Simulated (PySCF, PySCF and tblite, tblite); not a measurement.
# C4H6O3: conformers and averaged spectra

Aim: find the conformers of C4H6O3 (`CO/C=C/C(=O)O`), weigh them, and average their properties.

Programs: PySCF 2.14.0 with density-fitted response routines of our own, and tblite 0.8.0. All values are computed, except where a source is named. Atoms count from 0 throughout.

## (1) The molecule as given

13 atoms, charge 0, multiplicity 1; geometry from: MMFF94s geometry.

Bonds of the start (Å): C0–H7 1.09, C0–H8 1.09, C0–H9 1.10, C0–O1 1.41, C2–C3 1.35, C2–H10 1.08, C3–C4 1.46, C3–H11 1.07, C4–O5 1.21, C4–O6 1.35, O1–C2 1.38, O6–H12 0.97.

## (2) GFN2-xTB relaxation, conformer 1

Job settings and geometry (Å):

```
{"job": {"xc": "GFN2-xTB", "basis": "xTB", "kind": "relax"}, "charge": 0, "multiplicity": 1}
C     -2.290100    -0.088400     0.534400
O     -1.447400    -1.213200     0.419800
C     -0.101300    -0.981200     0.228800
C      0.525100     0.203100     0.098600
C      1.975700     0.199200    -0.102700
O      2.714700    -0.757000    -0.205000
O      2.423100     1.467400    -0.205400
H     -3.312400    -0.442900     0.699300
H     -2.283100     0.497100    -0.388500
H     -2.025500     0.534300     1.397700
H      0.406300    -1.932300     0.164800
H      0.029100     1.152000     0.163600
H      3.381500     1.362300    -0.333900
```

The run is started by

```
OMP_NUM_THREADS=1 python ens_run.py task.json out
```

This one command runs the whole study; its stages follow in the order run.

The program printed:

```text
step      E/eV     max force
  0    -647.67753    1.695
  1    -647.74318    0.506
  2    -647.75705    0.359
  3    -647.76806    0.410
  4    -647.77224    0.285
  5    -647.77587    0.195
  6    -647.77759    0.152
  7    -647.77844    0.106
  8    -647.77945    0.106
  9    -647.77993    0.057
 10    -647.78006    0.024
 11    -647.78006    0.024
 12    -647.78010    0.022
 13    -647.78019    0.035
 14    -647.78021    0.027
 15    -647.78023    0.019
 16    -647.78027    0.014
 17    -647.78028    0.013
 18    -647.78030    0.013
 19    -647.78031    0.011
 20    -647.78032    0.010
 21    -647.78033    0.006
 22    -647.78034    0.006
 23    -647.78034    0.005
 24    -647.78034    0.006
 25    -647.78035    0.005
 26    -647.78035    0.003
```

Relaxing gained 0.103 eV and moved the atoms by 0.03 Å on average (rms).

GFN2-xTB relaxation, conformer 2:

Job settings and geometry (Å):

```
{"job": {"xc": "GFN2-xTB", "basis": "xTB", "kind": "relax"}, "charge": 0, "multiplicity": 1}
C     -2.326200     0.082900     0.001800
O     -1.466800    -1.018000     0.183100
C     -0.109700    -0.797700     0.057600
C      0.515000     0.356500    -0.250500
C      1.974800     0.445000    -0.351700
O      2.567100     1.474100    -0.629800
O      2.625200    -0.703800    -0.147900
H     -2.245400     0.483200    -1.011700
H     -2.132000     0.866900     0.741800
H     -3.365200    -0.265600     0.152200
H      0.403700    -1.730300     0.226600
H     -0.008400     1.278000    -0.414100
H      3.563500    -0.470500    -0.248200
```

The program printed:

```text
step      E/eV     max force
  0    -647.67055    1.521
  1    -647.72230    1.015
  2    -647.73187    0.596
  3    -647.73950    0.309
  4    -647.74568    0.214
  5    -647.74955    0.244
  6    -647.75252    0.135
  7    -647.75341    0.103
  8    -647.75391    0.070
  9    -647.75439    0.075
 10    -647.75499    0.065
 11    -647.75536    0.052
 12    -647.75571    0.048
 13    -647.75601    0.048
 14    -647.75628    0.041
 15    -647.75650    0.046
 16    -647.75671    0.046
 17    -647.75691    0.055
 18    -647.75706    0.039
 19    -647.75706    0.039
 20    -647.75711    0.035
 21    -647.75718    0.025
 22    -647.75721    0.019
 23    -647.75726    0.018
 24    -647.75729    0.013
 25    -647.75731    0.014
 26    -647.75733    0.014
 27    -647.75735    0.014
 28    -647.75737    0.010
 29    -647.75738    0.012
 30    -647.75740    0.012
 31    -647.75743    0.014
 32    -647.75745    0.015
 33    -647.75747    0.012
 34    -647.75749    0.009
 35    -647.75750    0.010
 36    -647.75752    0.009
 37    -647.75752    0.009
 38    -647.75753    0.007
 39    -647.75754    0.005
 40    -647.75754    0.004
```

Gain 0.087 eV; displacement 0.04 Å root mean square.

GFN2-xTB relaxation, conformer 3:

Job settings and geometry (Å):

```
{"job": {"xc": "GFN2-xTB", "basis": "xTB", "kind": "relax"}, "charge": 0, "multiplicity": 1}
C     -2.564300    -0.066700    -0.310400
O     -1.336600     0.536000    -0.689700
C     -0.263600     0.008800     0.020300
C      0.974300     0.449600    -0.197400
C      2.075500    -0.143100     0.586500
O      2.003600    -1.012300     1.422900
O      3.241700     0.427400     0.220800
H     -2.561000    -1.133600    -0.517900
H     -3.358700     0.397400    -0.904500
H     -2.793400     0.114700     0.753600
H     -0.519300    -0.762200     0.735000
H      1.199000     1.211300    -0.909200
H      3.898500    -0.026900     0.796600
```

The program printed:

```text
step      E/eV     max force
  0    -647.55906    2.105
  1    -647.65389    0.576
  2    -647.66643    0.442
  3    -647.67722    0.229
  4    -647.68129    0.219
  5    -647.68791    0.144
  6    -647.68956    0.187
  7    -647.69147    0.151
  8    -647.69340    0.095
  9    -647.69439    0.063
 10    -647.69480    0.062
 11    -647.69513    0.058
 12    -647.69551    0.056
 13    -647.69584    0.065
 14    -647.69607    0.052
 15    -647.69621    0.029
 16    -647.69621    0.029
 17    -647.69627    0.023
 18    -647.69634    0.023
 19    -647.69636    0.025
 20    -647.69638    0.020
 21    -647.69642    0.015
 22    -647.69643    0.017
 23    -647.69646    0.014
 24    -647.69647    0.010
 25    -647.69648    0.008
 26    -647.69650    0.011
 27    -647.69651    0.013
 28    -647.69652    0.010
 29    -647.69653    0.010
 30    -647.69655    0.015
 31    -647.69656    0.016
 32    -647.69658    0.013
 33    -647.69659    0.010
 34    -647.69660    0.008
 35    -647.69661    0.010
 36    -647.69661    0.012
 37    -647.69662    0.011
 38    -647.69663    0.010
 39    -647.69664    0.008
 40    -647.69665    0.007
 41    -647.69665    0.005
 42    -647.69665    0.004
```

Gain 0.138 eV; displacement 0.05 Å root mean square.

## (3) GFN2-xTB relaxation, conformer 4

Job settings and geometry (Å):

```
{"job": {"xc": "GFN2-xTB", "basis": "xTB", "kind": "relax"}, "charge": 0, "multiplicity": 1}
C      2.501700     0.336600    -0.085800
O      1.481700    -0.632900     0.158800
C      0.228900    -0.139100     0.027000
C     -0.856800    -0.848200     0.346000
C     -2.232500    -0.371300     0.222100
O     -3.228300    -1.013000     0.505900
O     -2.322400     0.879600    -0.279300
H      2.447800     0.694400    -1.117200
H      3.473800    -0.132700     0.072400
H      2.396600     1.181000     0.613300
H      0.156300     0.865700    -0.381800
H     -0.757500    -1.861800     0.752700
H     -3.293700     1.042300    -0.294200
```

The program printed:

```text
step      E/eV     max force
  0    -647.58384    1.028
  1    -647.61189    0.797
  2    -647.62256    0.392
  3    -647.62891    0.254
  4    -647.63462    0.240
  5    -647.64000    0.214
  6    -647.64361    0.161
  7    -647.64526    0.120
  8    -647.64653    0.129
  9    -647.64820    0.115
 10    -647.64975    0.123
 11    -647.65098    0.090
 12    -647.65178    0.068
 13    -647.65229    0.049
 14    -647.65259    0.048
 15    -647.65278    0.038
 16    -647.65278    0.038
 17    -647.65286    0.030
 18    -647.65304    0.036
 19    -647.65310    0.041
 20    -647.65321    0.041
 21    -647.65342    0.043
 22    -647.65350    0.028
 23    -647.65361    0.037
 24    -647.65381    0.071
 25    -647.65409    0.087
 26    -647.65441    0.075
 27    -647.65469    0.043
 28    -647.65489    0.041
 29    -647.65505    0.042
 30    -647.65520    0.036
 31    -647.65530    0.023
 32    -647.65536    0.018
 33    -647.65540    0.015
 34    -647.65542    0.014
 35    -647.65544    0.010
 36    -647.65545    0.008
 37    -647.65546    0.010
 38    -647.65548    0.012
 39    -647.65550    0.015
 40    -647.65552    0.012
 41    -647.65553    0.007
 42    -647.65554    0.007
 43    -647.65554    0.008
 44    -647.65555    0.008
 45    -647.65556    0.009
 46    -647.65556    0.007
 47    -647.65557    0.008
 48    -647.65558    0.008
 49    -647.65559    0.009
 50    -647.65560    0.007
 51    -647.65561    0.005
 52    -647.65561    0.005
 53    -647.65561    0.006
 54    -647.65562    0.006
 55    -647.65563    0.007
 56    -647.65563    0.007
 57    -647.65564    0.006
 58    -647.65564    0.006
 59    -647.65565    0.006
 60    -647.65565    0.007
 61    -647.65566    0.006
 62    -647.65567    0.005
 63    -647.65567    0.003
```

Gain 0.072 eV; displacement 0.07 Å root mean square.

## (4) Shieldings, conformer 1: WP04/pcSseg-1 in cyclohexane

Job settings and geometry (Å):

```
{"job": {"xc": "WP04", "basis": "pcSseg-1", "solvent": "cyclohexane", "kind": "nmr", "pop": true}, "charge": 0, "multiplicity": 1}
C     -2.287918    -0.082860     0.534084
O     -1.432847    -1.204088     0.426278
C     -0.137375    -0.983493     0.228006
C      0.510101     0.183741     0.109140
C      1.951099     0.190908    -0.105353
O      2.666086    -0.778693    -0.194251
O      2.436872     1.445186    -0.200214
H     -3.288481    -0.480558     0.691380
H     -2.268038     0.513964    -0.381660
H     -2.003180     0.545692     1.382024
H      0.418028    -1.911589     0.162657
H      0.036088     1.149222     0.161392
H      3.395176     1.413053    -0.342006
```

The program printed:

```text
coarse grid: 11328 points
cycle   1  E = -389.3798337447  dE =  1.212e+00  |g| = 1.441e+00  |ddm| = 3.292e+00
cycle   2  E = -388.5211885870  dE =  8.586e-01  |g| = 2.527e+00  |ddm| = 3.025e+00
cycle   3  E = -389.6735120796  dE = -1.152e+00  |g| = 5.306e-01  |ddm| = 2.437e+00
cycle   4  E = -389.7257318228  dE = -5.222e-02  |g| = 1.711e-01  |ddm| = 4.311e-01
cycle   5  E = -389.7302093784  dE = -4.478e-03  |g| = 5.577e-02  |ddm| = 1.194e-01
cycle   6  E = -389.7309218093  dE = -7.124e-04  |g| = 9.920e-03  |ddm| = 4.739e-02
cycle   7  E = -389.7309377672  dE = -1.596e-05  |g| = 4.777e-03  |ddm| = 8.639e-03
cycle   8  E = -389.7309419527  dE = -4.185e-06  |g| = 1.367e-03  |ddm| = 3.679e-03
final grid: 110688 points
cycle   9  E = -389.8343227786  dE = -6.524e-05  |g| = 1.082e-02  |ddm| = 4.105e-02
cycle  10  E = -389.8342752118  dE =  4.757e-05  |g| = 1.936e-02  |ddm| = 1.864e-02
cycle  11  E = -389.8343440103  dE = -6.880e-05  |g| = 3.278e-03  |ddm| = 1.356e-02
cycle  12  E = -389.8343461305  dE = -2.120e-06  |g| = 5.860e-04  |ddm| = 2.411e-03
cycle  13  E = -389.8343461830  dE = -5.249e-08  |g| = 2.404e-04  |ddm| = 4.778e-04
cycle  14  E = -389.8343461937  dE = -1.071e-08  |g| = 5.341e-05  |ddm| = 1.741e-04
cycle  15  E = -389.8343461942  dE = -4.696e-10  |g| = 2.656e-05  |ddm| = 5.934e-05
converged SCF energy = -389.8343461942

GIAO shielding tensors (ppm)
atom      isotropic    diamagn.    paramagn.     s11        s22        s33       span
  0 C      115.364     246.884    -131.520     85.580     94.341    166.171     80.591
  1 O      178.811     396.118    -217.307     48.981    177.469    309.984    261.002
  2 C        1.488     253.982    -252.494   -106.919     17.943     93.440    200.359
  3 C       77.857     259.742    -181.885      0.952     87.199    145.420    144.467
  4 C        0.645     248.459    -247.813   -100.322     38.989     63.270    163.592
  5 O      -43.698     405.168    -448.866   -242.940   -171.382    283.229    526.170
  6 O      119.956     393.311    -273.355    -16.343    133.524    242.685    259.028
  7 H       27.846      27.243       0.603     24.222     26.504     32.811      8.589
  8 H       28.300      31.135      -2.835     25.453     26.497     32.951      7.498
  9 H       28.301      30.478      -2.177     25.457     26.494     32.953      7.496
 10 H       24.286      31.405      -7.119     21.344     23.464     28.049      6.705
 11 H       27.102      35.344      -8.242     24.054     25.361     31.889      7.834
 12 H       25.760      28.303      -2.543     21.176     22.625     33.479     12.303
```

It took 11 s on 1 thread of AMD EPYC 9R45, shared host; peak memory 0.82 GiB.

Key values: HOMO -8.48 eV, LUMO -3.10 eV; dipole 3.61 D.

## (5) Single-point energy, conformer 1: PBE0/def2-SVP in cyclohexane

Changed since step 4:

```diff
@@ -1,2 +1,2 @@
-{"job": {"xc": "WP04", "basis": "pcSseg-1", "solvent": "cyclohexane", "kind": "nmr", "pop": true}, "charge": 0, "multiplicity": 1}
+{"job": {"xc": "PBE0", "basis": "def2-SVP", "solvent": "cyclohexane", "kind": "sp"}, "charge": 0, "multiplicity": 1}
 C     -2.287918    -0.082860     0.534084
```

The program printed:

```text
coarse grid: 11328 points
cycle   1  E = -380.7520886650  dE =  1.187e+00  |g| = 9.642e-01  |ddm| = 3.830e+00
cycle   2  E = -380.4508960333  dE =  3.012e-01  |g| = 1.583e+00  |ddm| = 2.654e+00
cycle   3  E = -380.9146070718  dE = -4.637e-01  |g| = 2.667e-01  |ddm| = 1.875e+00
cycle   4  E = -380.9279072109  dE = -1.330e-02  |g| = 7.533e-02  |ddm| = 2.814e-01
cycle   5  E = -380.9289195880  dE = -1.012e-03  |g| = 1.791e-02  |ddm| = 6.710e-02
cycle   6  E = -380.9289964829  dE = -7.689e-05  |g| = 3.887e-03  |ddm| = 2.039e-02
cycle   7  E = -380.9289995625  dE = -3.080e-06  |g| = 1.426e-03  |ddm| = 4.489e-03
final grid: 110688 points
cycle   8  E = -380.9994789078  dE = -2.145e-05  |g| = 1.413e-02  |ddm| = 4.053e-02
cycle   9  E = -380.9994093646  dE =  6.954e-05  |g| = 2.368e-02  |ddm| = 3.094e-02
cycle  10  E = -380.9995168768  dE = -1.075e-04  |g| = 2.248e-03  |ddm| = 2.059e-02
cycle  11  E = -380.9995179957  dE = -1.119e-06  |g| = 3.699e-04  |ddm| = 2.176e-03
cycle  12  E = -380.9995180174  dE = -2.163e-08  |g| = 1.573e-04  |ddm| = 4.071e-04
cycle  13  E = -380.9995180222  dE = -4.777e-09  |g| = 5.086e-05  |ddm| = 1.961e-04
cycle  14  E = -380.9995180227  dE = -5.116e-10  |g| = 1.537e-05  |ddm| = 6.158e-05
converged SCF energy = -380.9995180227
```

Run time: 4 s. Hardware: 1 thread of AMD EPYC 9R45, shared host; peak memory 0.58 GiB.

This run: HOMO -7.18 eV, LUMO -0.65 eV; dipole 3.30 D.

## (6) Shieldings, conformer 2: WP04/pcSseg-1 in cyclohexane

Job settings and geometry (Å):

```
{"job": {"xc": "WP04", "basis": "pcSseg-1", "solvent": "cyclohexane", "kind": "nmr", "pop": false}, "charge": 0, "multiplicity": 1}
C     -2.317186     0.082149     0.002701
O     -1.431098    -1.004727     0.184469
C     -0.125962    -0.781057     0.049994
C      0.496204     0.368315    -0.244849
C      1.945378     0.462124    -0.359593
O      2.546460     1.475798    -0.625035
O      2.592074    -0.702849    -0.140263
H     -2.234068     0.490494    -1.007924
H     -2.119463     0.873910     0.729993
H     -3.317964    -0.316376     0.156716
H      0.440444    -1.688660     0.214232
H     -0.024775     1.296167    -0.416999
H      3.545568    -0.554803    -0.234342
```

The program printed:

```text
coarse grid: 11328 points
cycle   1  E = -389.3783897283  dE =  1.209e+00  |g| = 1.442e+00  |ddm| = 3.297e+00
cycle   2  E = -388.5243244943  dE =  8.541e-01  |g| = 2.518e+00  |ddm| = 2.940e+00
cycle   3  E = -389.6738507945  dE = -1.150e+00  |g| = 5.246e-01  |ddm| = 2.326e+00
cycle   4  E = -389.7250874229  dE = -5.124e-02  |g| = 1.659e-01  |ddm| = 4.429e-01
cycle   5  E = -389.7289552931  dE = -3.868e-03  |g| = 5.881e-02  |ddm| = 1.136e-01
cycle   6  E = -389.7296472337  dE = -6.919e-04  |g| = 1.855e-02  |ddm| = 5.050e-02
cycle   7  E = -389.7297127545  dE = -6.552e-05  |g| = 6.533e-03  |ddm| = 1.718e-02
cycle   8  E = -389.7297218602  dE = -9.106e-06  |g| = 1.351e-03  |ddm| = 5.370e-03
final grid: 110688 points
cycle   9  E = -389.8334831807  dE = -6.382e-05  |g| = 1.136e-02  |ddm| = 4.113e-02
cycle  10  E = -389.8334245707  dE =  5.861e-05  |g| = 2.107e-02  |ddm| = 2.039e-02
cycle  11  E = -389.8335065808  dE = -8.201e-05  |g| = 3.305e-03  |ddm| = 1.474e-02
cycle  12  E = -389.8335086949  dE = -2.114e-06  |g| = 5.559e-04  |ddm| = 2.259e-03
cycle  13  E = -389.8335087346  dE = -3.975e-08  |g| = 2.653e-04  |ddm| = 4.878e-04
cycle  14  E = -389.8335087469  dE = -1.230e-08  |g| = 9.122e-05  |ddm| = 2.473e-04
cycle  15  E = -389.8335087487  dE = -1.750e-09  |g| = 2.874e-05  |ddm| = 9.190e-05
cycle  16  E = -389.8335087489  dE = -1.809e-10  |g| = 6.554e-06  |ddm| = 2.357e-05
converged SCF energy = -389.8335087489

GIAO shielding tensors (ppm)
atom      isotropic    diamagn.    paramagn.     s11        s22        s33       span
  0 C      115.719     246.466    -130.746     85.692     95.460    166.005     80.312
  1 O      179.951     396.788    -216.837     56.831    176.468    306.553    249.722
  2 C        2.534     254.148    -251.614   -103.528     16.851     94.278    197.806
  3 C       75.822     258.129    -182.307      4.721     84.092    138.653    133.932
  4 C        2.330     248.137    -245.807    -96.917     37.722     66.184    163.101
  5 O      -83.617     402.847    -486.464   -302.124   -201.755    253.027    555.152
  6 O      133.588     395.083    -261.495    -10.976    151.722    260.018    270.994
  7 H       28.303      30.230      -1.928     25.420     26.488     33.000      7.580
  8 H       28.305      30.681      -2.377     25.426     26.488     33.001      7.575
  9 H       27.847      27.275       0.572     24.232     26.521     32.788      8.557
 10 H       24.317      31.283      -6.966     21.001     23.370     28.580      7.579
 11 H       27.184      34.646      -7.462     24.133     25.924     31.494      7.361
 12 H       25.812      28.482      -2.670     21.067     22.580     33.787     12.720
```

Wall time 10 s (1 thread of AMD EPYC 9R45, shared host); peak memory 0.81 GiB.

Key values: HOMO -8.51 eV, LUMO -3.11 eV; dipole 2.98 D.

## (7) Single-point energy, conformer 2: PBE0/def2-SVP in cyclohexane

Changed since step 6:

```diff
@@ -1,2 +1,2 @@
-{"job": {"xc": "WP04", "basis": "pcSseg-1", "solvent": "cyclohexane", "kind": "nmr", "pop": false}, "charge": 0, "multiplicity": 1}
+{"job": {"xc": "PBE0", "basis": "def2-SVP", "solvent": "cyclohexane", "kind": "sp"}, "charge": 0, "multiplicity": 1}
 C     -2.317186     0.082149     0.002701
```

The program printed:

```text
coarse grid: 11328 points
cycle   1  E = -380.7502130683  dE =  1.185e+00  |g| = 9.651e-01  |ddm| = 3.827e+00
cycle   2  E = -380.4365951140  dE =  3.136e-01  |g| = 1.599e+00  |ddm| = 2.634e+00
cycle   3  E = -380.9128925142  dE = -4.763e-01  |g| = 2.727e-01  |ddm| = 1.847e+00
cycle   4  E = -380.9268704358  dE = -1.398e-02  |g| = 7.448e-02  |ddm| = 2.958e-01
cycle   5  E = -380.9277946941  dE = -9.243e-04  |g| = 2.011e-02  |ddm| = 6.561e-02
cycle   6  E = -380.9278819966  dE = -8.730e-05  |g| = 7.021e-03  |ddm| = 2.355e-02
cycle   7  E = -380.9278923840  dE = -1.039e-05  |g| = 2.315e-03  |ddm| = 8.229e-03
cycle   8  E = -380.9278935533  dE = -1.169e-06  |g| = 5.652e-04  |ddm| = 2.364e-03
final grid: 110688 points
cycle   9  E = -380.9986315869  dE = -2.710e-05  |g| = 1.267e-02  |ddm| = 3.894e-02
cycle  10  E = -380.9985818865  dE =  4.970e-05  |g| = 2.059e-02  |ddm| = 2.738e-02
cycle  11  E = -380.9986622793  dE = -8.039e-05  |g| = 2.245e-03  |ddm| = 1.820e-02
cycle  12  E = -380.9986633421  dE = -1.063e-06  |g| = 3.271e-04  |ddm| = 2.098e-03
cycle  13  E = -380.9986633578  dE = -1.576e-08  |g| = 1.547e-04  |ddm| = 3.921e-04
cycle  14  E = -380.9986633624  dE = -4.573e-09  |g| = 5.346e-05  |ddm| = 1.878e-04
cycle  15  E = -380.9986633630  dE = -6.190e-10  |g| = 1.449e-05  |ddm| = 6.359e-05
converged SCF energy = -380.9986633630
```

It took 3.9 s on 1 thread of AMD EPYC 9R45, shared host; peak memory 0.59 GiB.

In short: HOMO -7.20 eV, LUMO -0.66 eV; dipole 2.74 D.

(Continued in part 2 of 3.)
